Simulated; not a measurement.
# Ga: one candidate structure, part 3 of 3

Aim: relax Ga from this start, alpha-boron type (R-3m, No. 166), and see where it ends.

DFT PBE, scalar-relativistic, plane waves, PAW. The steps go on from the part before.

### Step 4. Relaxing cell and atoms

The input, input.yaml:

```yaml
crystal:
  lattice:
    - [3.5606653589, 2.0557511035, 6.2065443181]
    - [-3.5606653589, 2.0557511035, 6.2065443181]
    - [0.0, -4.1115022069, 6.2065443181]
  atoms:
    - { symbol: Ga, position: [0.0184039503, 0.6429293604, 0.0184039503] }
    - { symbol: Ga, position: [0.0184039503, 0.0184039503, 0.6429293604] }
    - { symbol: Ga, position: [0.6429293604, 0.0184039503, 0.0184039503] }
    - { symbol: Ga, position: [0.9815960497, 0.3570706396, 0.9815960497] }
    - { symbol: Ga, position: [0.3570706396, 0.9815960497, 0.9815960497] }
    - { symbol: Ga, position: [0.9815960497, 0.9815960497, 0.3570706396] }
    - { symbol: Ga, position: [0.2326990017, 0.6159355695, 0.2326990017] }
    - { symbol: Ga, position: [0.2326990017, 0.2326990017, 0.6159355695] }
    - { symbol: Ga, position: [0.6159355695, 0.2326990017, 0.2326990017] }
    - { symbol: Ga, position: [0.7673009983, 0.3840644305, 0.7673009983] }
    - { symbol: Ga, position: [0.3840644305, 0.7673009983, 0.7673009983] }
    - { symbol: Ga, position: [0.7673009983, 0.7673009983, 0.3840644305] }
basis:
  ecutwfc: 420
kpoints:
  mp_grid: { grid: [6, 6, 6] }
hamiltonian:
  xc: pbe
scf:
  occupations: { method: gaussian, width: 0.1 }
output:
  forces: true
  stress: true
  eigenvalues: true
relax:
  adjacent_minimum: "off"
  f_tol: 0.01
  max_steps: 80
  cell: { stress_tol: 0.05 }
```

Output:

```text
Warning: RAYON_NUM_THREADS=1 ignored (pool sized by the plan → 1); use --threads N
Engine: dft, x86_64-unknown-linux-gnu
Pseudopotentials: kind: paw
Pseudopotential: Ga, paw, valence charge 13, recommended cutoff 420 eV (normal), Ga.paw
Functional definition: PBE
  parameter kappa = 0.804
  parameter beta = 0.06672455060314922
  exchange = pbe_x(kappa = kappa, mu = beta*pi^2/3)
  correlation = pbe_c(beta = beta)
Crystal: 12 atoms, lattice volume = 272.586 Å³
Basis set: ecut = 420 eV, 5337 PW (Γ), exchange–correlation on 100×100×100 points (8 copies of the dense FFT grid, shifted against one another)
Bands: 94, of which v1, the nominal top of the filled ones, is band 78 counted from 1 (77 counted from 0)
Symmetry: 12 space group operations
Space group: R-3m (ITA 166), of the structure as read, at distance tolerance 6.5e-5 Å
k-points: 32 of 216
Non-local potential: Ga, projectors of the file, l = 0: 2, l = 1: 2, l = 2: 3, l = 3: 1
PAW form: soft (Blöchl's): semilocal exchange-correlation on the pseudo side does not see the compensation charge
PAW one-centre angular grid: Ga, 590 points (default); XC on 64 Gauss nodes
Initial density: superposition of atomic densities (neutral atoms: chi_scale 0, normalization atom), corrected by the library's trained network
Initial wavefunctions: pseudopotential atomic-orbital guess
Functional: x = pbe(κ = 0.804, μ = 0.2195149727645171), c = pbe(β = 0.06672455060314922)
SCF iter   1: F=—  HF=-45395.560731 eV  |F-HF|=—  |Δ(HF+E_count)|=         —  Δρ=3.45e-3  dr2=1.64e-1  ethr=1.77e-3  ⟨swp⟩=5.6  Hψ=10351  notcnv=0  defer=17
preconditioner: auto → LDOS  [metal: Δε(μ)=0.017 eV  Ē_g=15.544 eV  σ=0.100 eV  W_gap=0.10  n_scr=64 (ndim 8)  ℏωp=28.1 eV  f_vac=0.108  D(μ)=4.67/eV (n_scr^D=20)  β→1.0]
SCF iter   2: F=—  HF=-45395.524285 eV  |F-HF|=—  |Δ(HF+E_count)|=   3.64e-2  Δρ=2.01e-3  dr2=2.29e-2  ethr=1.05e-4  ⟨swp⟩=2.9  Hψ=5249  notcnv=0  defer=303
SCF iter   3: F=—  HF=-45395.519785 eV  |F-HF|=—  |Δ(HF+E_count)|=   4.50e-3  Δρ=8.42e-4  dr2=3.35e-3  ethr=1.47e-5  ⟨swp⟩=2.0  Hψ=5212  notcnv=0  defer=303
SCF iter   4: F=—  HF=-45395.518664 eV  |F-HF|=—  |Δ(HF+E_count)|=   1.12e-3  Δρ=2.00e-4  dr2=2.90e-4  ethr=2.15e-6  ⟨swp⟩=2.0  Hψ=5200  notcnv=0  defer=303
SCF iter   5: F=—  HF=-45395.518614 eV  |F-HF|=—  |Δ(HF+E_count)|=   4.99e-5  Δρ=8.72e-5  dr2=1.57e-5  ethr=1.86e-7  ⟨swp⟩=2.0  Hψ=5203  notcnv=0  defer=303
SCF iter   6: F=—  HF=-45395.518582 eV  |F-HF|=—  |Δ(HF+E_count)|=   3.17e-5  Δρ=2.09e-5  dr2=1.04e-6  ethr=1.01e-8  ⟨swp⟩=2.0  Hψ=5341  notcnv=0  defer=297
SCF iter   7: F=-45395.518583 eV  HF=-45395.518583 eV  |F-HF|=7.76e-8  |Δ(HF+E_count)|=   6.61e-7  Δρ=5.94e-6  dr2=7.31e-8  ethr=6.41e-11  ⟨swp⟩=11.0  Hψ=14362  notcnv=0
SCF 1 converged in 7 iterations: F = -45395.518583 eV  dr2 = 7.31e-8
relax step   1: F+E_penalty+E_count = -45395.51858306 eV  Δ(F+E_penalty+E_count) = +0.000e0 eV  max|allowed force component| = 9.017e-2 eV/Å  Δτ_max = 0.0000 Å  P = +0.471 GPa  Ω = 272.586 Å³  (7 SCF iters, dr2 threshold 1.00e-7 eV, accepted)
Crystal: 12 atoms, lattice volume = 274.771 Å³
Basis set: ecut = 420 eV, 5367 PW (Γ), exchange–correlation on 100×100×100 points (8 copies of the dense FFT grid, shifted against one another)
Initial density: handed on by an earlier stage of this run
Initial wavefunctions: those handed on with the density
iter 1 solved again at ethr=1.09e-6 eV; its pass at ethr=3.10e-3 eV (dr2=1.70e-3 eV) is discarded
SCF iter   1: F=—  HF=-45395.530925 eV  |F-HF|=—  |Δ(HF+E_count)|=         —  Δρ=8.13e-4  dr2=1.86e-3  ethr=1.09e-6  ⟨swp⟩=2.0  Hψ=12632  notcnv=0
preconditioner: auto → LDOS  [metal: Δε(μ)=0.020 eV  Ē_g=15.533 eV  σ=0.100 eV  W_gap=0.11  n_scr=64 (ndim 8)  ℏωp=28.0 eV  f_vac=0.107  D(μ)=5.09/eV (n_scr^D=26)  β→1.0]
SCF iter   2: F=—  HF=-45395.530833 eV  |F-HF|=—  |Δ(HF+E_count)|=   9.13e-5  Δρ=4.45e-4  dr2=9.77e-4  ethr=1.09e-6  ⟨swp⟩=2.0  Hψ=5507  notcnv=0
SCF iter   3: F=—  HF=-45395.530510 eV  |F-HF|=—  |Δ(HF+E_count)|=   3.23e-4  Δρ=9.63e-5  dr2=2.99e-5  ethr=6.26e-7  ⟨swp⟩=2.0  Hψ=5506  notcnv=0
SCF iter   4: F=—  HF=-45395.530504 eV  |F-HF|=—  |Δ(HF+E_count)|=   6.69e-6  Δρ=4.76e-5  dr2=4.84e-6  ethr=1.92e-8  ⟨swp⟩=2.0  Hψ=5504  notcnv=0
SCF iter   5: F=-45395.530501 eV  HF=-45395.530501 eV  |F-HF|=1.40e-7  |Δ(HF+E_count)|=   2.87e-6  Δρ=9.16e-6  dr2=1.74e-7  ethr=7.69e-10  ⟨swp⟩=7.2  Hψ=13661  notcnv=0
SCF 2 converged in 5 iterations: F = -45395.530501 eV  dr2 = 1.74e-7
relax step   2: F+E_penalty+E_count = -45395.53050084 eV  Δ(F+E_penalty+E_count) = -1.192e-2 eV  max|allowed force component| = 4.410e-2 eV/Å  Δτ_max = 0.0103 Å  P = +0.103 GPa  Ω = 274.771 Å³  energy of the carried Pulay correction = -5.493e-4 eV  (5 SCF iters, dr2 threshold 1.20e-6 eV, accepted)
Crystal: 12 atoms, lattice volume = 275.649 Å³
Basis set: ecut = 420 eV, 5385 PW (Γ), exchange–correlation on 100×100×100 points (8 copies of the dense FFT grid, shifted against one another)
iter 1 solved again at ethr=1.73e-7 eV; its pass at ethr=3.10e-3 eV (dr2=2.70e-4 eV) is discarded
SCF iter   1: F=—  HF=-45395.531575 eV  |F-HF|=—  |Δ(HF+E_count)|=         —  Δρ=4.15e-4  dr2=2.73e-4  ethr=1.73e-7  ⟨swp⟩=2.0  Hψ=12453  notcnv=0
preconditioner: auto → LDOS  [metal: Δε(μ)=0.035 eV  Ē_g=15.521 eV  σ=0.100 eV  W_gap=0.20  n_scr=64 (ndim 8)  ℏωp=27.9 eV  f_vac=0.107  D(μ)=4.88/eV (n_scr^D=26)  β→1.0]
SCF iter   2: F=—  HF=-45395.531575 eV  |F-HF|=—  |Δ(HF+E_count)|=   4.10e-7  Δρ=1.38e-4  dr2=6.93e-5  ethr=1.73e-7  ⟨swp⟩=2.0  Hψ=5505  notcnv=0
SCF iter   3: F=—  HF=-45395.531515 eV  |F-HF|=—  |Δ(HF+E_count)|=   5.99e-5  Δρ=5.24e-5  dr2=7.64e-6  ethr=4.44e-8  ⟨swp⟩=2.0  Hψ=5505  notcnv=0
SCF iter   4: F=—  HF=-45395.531511 eV  |F-HF|=—  |Δ(HF+E_count)|=   4.30e-6  Δρ=1.61e-5  dr2=1.06e-6  ethr=4.90e-9  ⟨swp⟩=2.0  Hψ=5502  notcnv=0
SCF iter   5: F=-45395.531511 eV  HF=-45395.531510 eV  |F-HF|=1.49e-8  |Δ(HF+E_count)|=   3.98e-7  Δρ=3.57e-6  dr2=3.64e-8  ethr=7.79e-11  ⟨swp⟩=4.9  Hψ=13799  notcnv=0
SCF 3 converged in 5 iterations: F = -45395.531511 eV  dr2 = 3.64e-8
relax step   3: F+E_penalty+E_count = -45395.53151050 eV  Δ(F+E_penalty+E_count) = -1.010e-3 eV  max|allowed force component| = 1.935e-3 eV/Å  Δτ_max = 0.0066 Å  P = +0.000 GPa  Ω = 275.649 Å³  energy of the carried Pulay correction = -7.687e-4 eV  (5 SCF iters, dr2 threshold 1.22e-7 eV, accepted)
Basis set: ecut = 420 eV, 5385 PW (Γ), exchange–correlation on 108×108×108 points (8 copies of the dense FFT grid, shifted against one another)
Initial wavefunctions: pseudopotential atomic-orbital guess (no wavefunctions were taken with the density)
iter 1 solved again at ethr=2.46e-7 eV; its pass at ethr=3.10e-3 eV (dr2=3.84e-4 eV) is discarded
SCF iter   1: F=—  HF=-45395.524645 eV  |F-HF|=—  |Δ(HF+E_count)|=         —  Δρ=2.93e-4  dr2=7.33e-6  ethr=2.46e-7  ⟨swp⟩=2.2  Hψ=16665  notcnv=0
preconditioner: auto → LDOS  [metal: Δε(μ)=0.035 eV  Ē_g=15.520 eV  σ=0.100 eV  W_gap=0.19  n_scr=64 (ndim 8)  ℏωp=27.9 eV  f_vac=0.107  D(μ)=4.90/eV (n_scr^D=26)  β→1.0]
SCF iter   2: F=—  HF=-45395.532242 eV  |F-HF|=—  |Δ(HF+E_count)|=   7.60e-3  Δρ=2.10e-5  dr2=2.85e-6  ethr=4.70e-9  ⟨swp⟩=3.0  Hψ=5869  notcnv=0
SCF iter   3: F=—  HF=-45395.532234 eV  |F-HF|=—  |Δ(HF+E_count)|=   7.71e-6  Δρ=1.35e-5  dr2=4.55e-7  ethr=1.83e-9  ⟨swp⟩=2.0  Hψ=5505  notcnv=0
SCF iter   4: F=—  HF=-45395.532240 eV  |F-HF|=—  |Δ(HF+E_count)|=   5.91e-6  Δρ=8.40e-6  dr2=1.20e-7  ethr=2.91e-10  ⟨swp⟩=2.0  Hψ=5503  notcnv=0
SCF iter   5: F=—  HF=-45395.532241 eV  |F-HF|=—  |Δ(HF+E_count)|=   1.58e-6  Δρ=2.84e-6  dr2=5.74e-8  ethr=7.70e-11  ⟨swp⟩=2.0  Hψ=5496  notcnv=0
SCF iter   6: F=—  HF=-45395.532242 eV  |F-HF|=—  |Δ(HF+E_count)|=   2.03e-7  Δρ=5.40e-7  dr2=9.71e-10  ethr=3.68e-11  ⟨swp⟩=2.0  Hψ=3572  notcnv=0
SCF iter   7: F=-45395.532242 eV  HF=-45395.532242 eV  |F-HF|=1.24e-10  |Δ(HF+E_count)|=   6.90e-9  Δρ=1.25e-7  dr2=3.83e-11  ethr=1.00e-12  ⟨swp⟩=3.2  Hψ=13009  notcnv=0
SCF 4 converged in 7 iterations: F = -45395.532242 eV  dr2 = 3.83e-11
relax step   4: F+E_penalty+E_count = -45395.53224167 eV  Δ(F+E_penalty+E_count) = -7.312e-4 eV  max|allowed force component| = 1.909e-3 eV/Å  Δτ_max = 0.0000 Å  P = -0.001 GPa  Ω = 275.649 Å³  stress off target by 4.39e-3 GPa  SCF on the basis re-selected at this cell (its energy is not comparable with the rows above)  (7 SCF iters)
basis re-selected at this cell: Δ(F+E_penalty+E_count) = -7.312e-4 eV, ΔP = -0.001 GPa vs the last step (what re-selecting the basis moved, of the pressure what is left beyond the Pulay correction that the steps carried, after the strain that the cell walked since its last selection, with what the two solves' SCF thresholds leave and, on support functions, any second-order correction that the steps lacked; it is no measure of the basis error at this ecutwfc). The dense FFT grid was sized anew with the basis: this SCF ran on 54×54×54 points, the steps before it on 50×50×50, so part of this shift can come from that change (see relax.cell in the input reference). This SCF's stress stands 4.39e-3 GPa from its target on what of the cell is left free (relax.cell.stress_tol is 5.00e-2 GPa) and its largest allowed force component is 1.91e-3 eV/Å (relax.f_tol is 1.00e-2 eV/Å): within both
SCF converged after 7 iterations
Free energy (F): -45395.532242 eV
Harris-Foulkes:  -45395.532242 eV  (|F-HF|=1.24e-10)
Internal energy: -45395.507725 eV  (E = F + TS)
E sigma→0 (E₀):  -45395.519983 eV
Entropy (-TS):   -0.024516 eV (-2.043 meV/atom)
Fermi energy:    6.846335 eV
--- Per-component energies (eV) ---
  E_band       = -834.392194
  E_kinetic    = 1379.281103
  E_local      = -26032.699167  (includes V_loc(G=0)·N_el)
  E_nonlocal   = 5072.237408
  E_hartree    = 12163.982705
  E_xc         = -828.907515
  E_vxc        = -694.028049  (∫ρ·V_xc dr)
  E_paw        = -23837.816774  (= ΣΔE_a)
  E_vpaw       = -4887.147343  (= ΣTr[D̂ρ^β])
  E_aug_tail   = -0.001248  (compensation charges beyond the density's cutoff)
  E_ewald      = -13311.584237
  E_smearing   = -0.024516  (= −TS)
  E_closure    = -0.000000  (closes the sum)
  Σ components = -45395.532242   (vs F -45395.532242, Δ=0.00e0)
--- Forces (eV/Å), atoms counted from 1 ---
  atom   1  Ga     0.00005918    -0.00003417    -0.00135330
  atom   2  Ga     0.00000000     0.00006833    -0.00135330
  atom   3  Ga    -0.00005918    -0.00003417    -0.00135330
  atom   4  Ga    -0.00005918     0.00003417     0.00135330
  atom   5  Ga     0.00005918     0.00003417     0.00135330
  atom   6  Ga    -0.00000000    -0.00006833     0.00135330
  atom   7  Ga     0.00165354    -0.00095467    -0.00084154
  atom   8  Ga     0.00000000     0.00190934    -0.00084154
  atom   9  Ga    -0.00165354    -0.00095467    -0.00084154
  atom  10  Ga    -0.00165354     0.00095467     0.00084154
  atom  11  Ga     0.00165354     0.00095467     0.00084154
  atom  12  Ga     0.00000000    -0.00190934     0.00084154
  max |Σ_I F_I| component: 5.64e-18 eV/Å
--- Stress (GPa, compression-positive) ---
        0.000348       0.000000      -0.000000
        0.000000       0.000348      -0.000000
       -0.000000      -0.000000      -0.004395
  P = ⅓ Tr σ = -0.0012 GPa (-0.012 kbar)
--- Band table (eV; the first three rows and the last of 32) ---
  k-point 0: bands = ["-8.1228", "-8.0819", "-8.0819", "-8.0457", "-8.0252", "-8.0252", "-8.0170", "-7.9788", "-7.9788", "-7.9731", "-7.9731", "-7.9727", "-7.9672", "-7.9368", "-7.9368", "-7.9272", "-7.9162", "-7.9059", "-7.8822", "-7.8822", "-7.8737", "-7.8737", "-7.8625", "-7.8480", "-7.8480", "-7.8340", "-7.8075", "-7.8045", "-7.8045", "-7.7667", "-7.7666", "-7.7666", "-7.7656", "-7.7656", "-7.7095", "-7.7095", "-7.6969", "-7.6969", "-7.6484", "-7.6484", "-7.6402", "-7.6345", "-7.5938", "-7.5834", "-7.5834", "-7.5770", "-7.5561", "-7.5561", "-7.5251", "-7.5251", "-7.5137", "-7.5114", "-7.5114", "-7.4691", "-7.4571", "-7.4170", "-7.4083", "-7.4083", "-7.3775", "-7.3775", "-3.5121", "-0.3933", "-0.0762", "-0.0762", "0.1578", "1.0345", "1.0345", "1.3725", "1.7285", "1.7285", "3.0438", "4.4622", "5.0502", "5.0502", "6.5763", "6.7220", "6.7220", "7.1794", "7.1794", "7.9584", "8.2858", "9.8566", "9.8566", "10.0255", "10.0255", "10.4731", "11.4365", "11.4365", "11.5856", "12.2900", "12.5749", "12.6786", "12.6786", "13.0164"]
  k-point 1: bands = ["-8.1135", "-8.0971", "-8.0864", "-8.0449", "-8.0403", "-8.0220", "-8.0095", "-7.9826", "-7.9801", "-7.9735", "-7.9659", "-7.9659", "-7.9616", "-7.9409", "-7.9406", "-7.9295", "-7.9003", "-7.8997", "-7.8813", "-7.8809", "-7.8780", "-7.8706", "-7.8687", "-7.8436", "-7.8431", "-7.8361", "-7.8097", "-7.8034", "-7.7958", "-7.7899", "-7.7716", "-7.7633", "-7.7603", "-7.7507", "-7.7131", "-7.7104", "-7.6988", "-7.6914", "-7.6694", "-7.6554", "-7.6304", "-7.6301", "-7.6015", "-7.5877", "-7.5851", "-7.5723", "-7.5524", "-7.5459", "-7.5229", "-7.5223", "-7.5152", "-7.5109", "-7.4996", "-7.4711", "-7.4571", "-7.4228", "-7.4174", "-7.4089", "-7.3838", "-7.3771", "-3.4092", "-0.7424", "-0.5149", "-0.1961", "0.5440", "0.8318", "1.0868", "1.2597", "1.9119", "2.6473", "3.3458", "4.6368", "4.9164", "5.3241", "5.6020", "6.4227", "6.6997", "7.1565", "7.5371", "7.7188", "8.9443", "9.0865", "9.6402", "9.6867", "10.5017", "10.8137", "10.8328", "11.2429", "11.6119", "11.6555", "11.9023", "12.2505", "12.6258", "12.7123"]
  k-point 2: bands = ["-8.1185", "-8.0948", "-8.0892", "-8.0582", "-8.0389", "-8.0163", "-8.0139", "-7.9930", "-7.9782", "-7.9734", "-7.9672", "-7.9649", "-7.9513", "-7.9454", "-7.9390", "-7.9202", "-7.9024", "-7.8952", "-7.8889", "-7.8769", "-7.8739", "-7.8573", "-7.8506", "-7.8434", "-7.8371", "-7.8301", "-7.8163", "-7.8023", "-7.7999", "-7.7902", "-7.7743", "-7.7543", "-7.7536", "-7.7445", "-7.7169", "-7.7134", "-7.7082", "-7.7049", "-7.6838", "-7.6581", "-7.6257", "-7.6231", "-7.6127", "-7.5997", "-7.5937", "-7.5621", "-7.5469", "-7.5301", "-7.5177", "-7.5154", "-7.5089", "-7.5058", "-7.4770", "-7.4762", "-7.4564", "-7.4408", "-7.4362", "-7.4097", "-7.4006", "-7.3765", "-3.1200", "-1.5703", "-0.6502", "-0.3693", "0.2305", "1.0515", "1.1676", "1.6343", "2.5019", "3.4934", "4.1938", "4.2838", "4.7693", "5.3672", "5.7170", "6.0148", "6.3056", "7.0690", "7.6432", "7.6997", "8.0919", "9.0648", "9.2258", "9.8160", "9.8714", "9.9993", "10.5750", "10.8443", "11.2053", "11.4644", "11.6529", "11.8368", "12.1709", "12.4376"]
  k-point 31: bands = ["-8.1006", "-8.0832", "-8.0832", "-8.0538", "-8.0249", "-8.0249", "-8.0093", "-7.9837", "-7.9837", "-7.9826", "-7.9826", "-7.9707", "-7.9628", "-7.9243", "-7.9243", "-7.9238", "-7.9181", "-7.9150", "-7.8977", "-7.8977", "-7.8797", "-7.8797", "-7.8794", "-7.8524", "-7.8436", "-7.8436", "-7.8164", "-7.7865", "-7.7865", "-7.7796", "-7.7796", "-7.7491", "-7.7491", "-7.7363", "-7.7000", "-7.7000", "-7.6983", "-7.6983", "-7.6649", "-7.6649", "-7.6641", "-7.6600", "-7.5708", "-7.5657", "-7.5657", "-7.5622", "-7.5492", "-7.5492", "-7.5156", "-7.5156", "-7.5092", "-7.5092", "-7.5008", "-7.4853", "-7.4457", "-7.4347", "-7.4347", "-7.4171", "-7.3819", "-7.3819", "-3.1276", "-1.8168", "-0.4215", "-0.4215", "0.9116", "1.1641", "1.4193", "1.4193", "2.9997", "2.9997", "3.1626", "3.1626", "4.7576", "5.3237", "5.8304", "6.4509", "6.4509", "7.7943", "8.2626", "8.2626", "8.2711", "8.6245", "9.0110", "9.0110", "10.0479", "10.0479", "10.5565", "10.8623", "11.2595", "11.2595", "11.4120", "11.8035", "12.4996", "12.4996"]
--- Relaxed structure (3 steps of the walk, 3 accepted, 1 SCFs on fresh bases) ---
  F+E_penalty+E_count = -45395.53224167 eV   max|allowed force component| = 1.909e-3 eV/Å   (the final SCF, on the basis selected at the relaxed cell)
  cell:  # Å, volume = 275.6491 Å³
    - [3.570223770239614, 2.0612696548318055, 6.242738110748797]
    - [-3.570223770239614, 2.0612696548318055, 6.242738110748797]
    - [4.509061075840571e-34, -4.1225393096133205, 6.242738110765402]
  atoms:
    - { symbol: Ga, position: [0.01681458624498844, 0.6446193307320078, 0.016814586244988383] }
    - { symbol: Ga, position: [0.016814586244988383, 0.016814586244988383, 0.6446193307320076] }
    - { symbol: Ga, position: [0.6446193307320078, 0.01681458624498844, 0.016814586244988383] }
    - { symbol: Ga, position: [0.9831854137550116, 0.3553806692679922, 0.9831854137550115] }
    - { symbol: Ga, position: [0.3553806692679922, 0.9831854137550116, 0.9831854137550115] }
    - { symbol: Ga, position: [0.9831854137550115, 0.9831854137550115, 0.3553806692679923] }
    - { symbol: Ga, position: [0.23347341257981874, 0.6157346892785014, 0.2334734125798187] }
    - { symbol: Ga, position: [0.23347341257981868, 0.23347341257981868, 0.6157346892785013] }
    - { symbol: Ga, position: [0.6157346892785014, 0.23347341257981874, 0.2334734125798187] }
    - { symbol: Ga, position: [0.766526587420181, 0.3842653107214984, 0.766526587420181] }
    - { symbol: Ga, position: [0.3842653107214984, 0.766526587420181, 0.766526587420181] }
    - { symbol: Ga, position: [0.766526587420181, 0.766526587420181, 0.3842653107214982] }
```

Run time: 2.6 min. Hardware: 1 thread of an x86-64 CPU, shared host; peak memory 0.96 GiB.

The steps of the relaxation:

| step | energy from step 1 (eV/cell) | largest force component (eV/Å) | pressure (GPa) | volume (Å³) |
| --- | --- | --- | --- | --- |
| 1 | 0.0000 | 0.0902 | 0.47 | 272.59 |
| 2 | -0.0119 | 0.0441 | 0.10 | 274.77 |
| 3 | -0.0129 | 0.0019 | 0.00 | 275.65 |
| 4 | -0.0137 | 0.0019 | 0.00 | 275.65 |

Step 1 is the start. Step 4 repeats the geometry before it on a plane-wave basis chosen anew for that cell, so its energy need not be comparable with the rows above.

Lengths and angles in the start's conventional setting:

|  | before | after | change |
| --- | --- | --- | --- |
| a (Å) | 7.121 | 7.140 | +0.3 % |
| b (Å) | 7.121 | 7.140 | +0.3 % |
| c (Å) | 18.620 | 18.728 | +0.6 % |
| volume (Å³/atom) | 22.72 | 22.97 | +1.1 % |
| shortest distance (Å) | 2.455 | 2.462 | +0.3 % |
| space group (0.01 Å) | R-3m | R-3m | same |

The run keeps the 12 symmetry operations of the start, so it could not have lowered the symmetry.

### Step 5. Results

The summary covers parts 1 to 3. Changes of volume or cell count from the first structure of part 1.

| quantity | value |
| --- | --- |
| cell (conventional) | a = 7.140 Å, b = 7.140 Å, c = 18.728 Å, α = 90.00°, β = 90.00°, γ = 120.00° |
| space group | R-3m (No. 166) |
| volume | 22.97 Å³/atom |
| gap on the mesh | none (metal) |

In words: The space group stayed R-3m, and from the first guess the volume went from 20.41 to 22.97 Å³/atom.
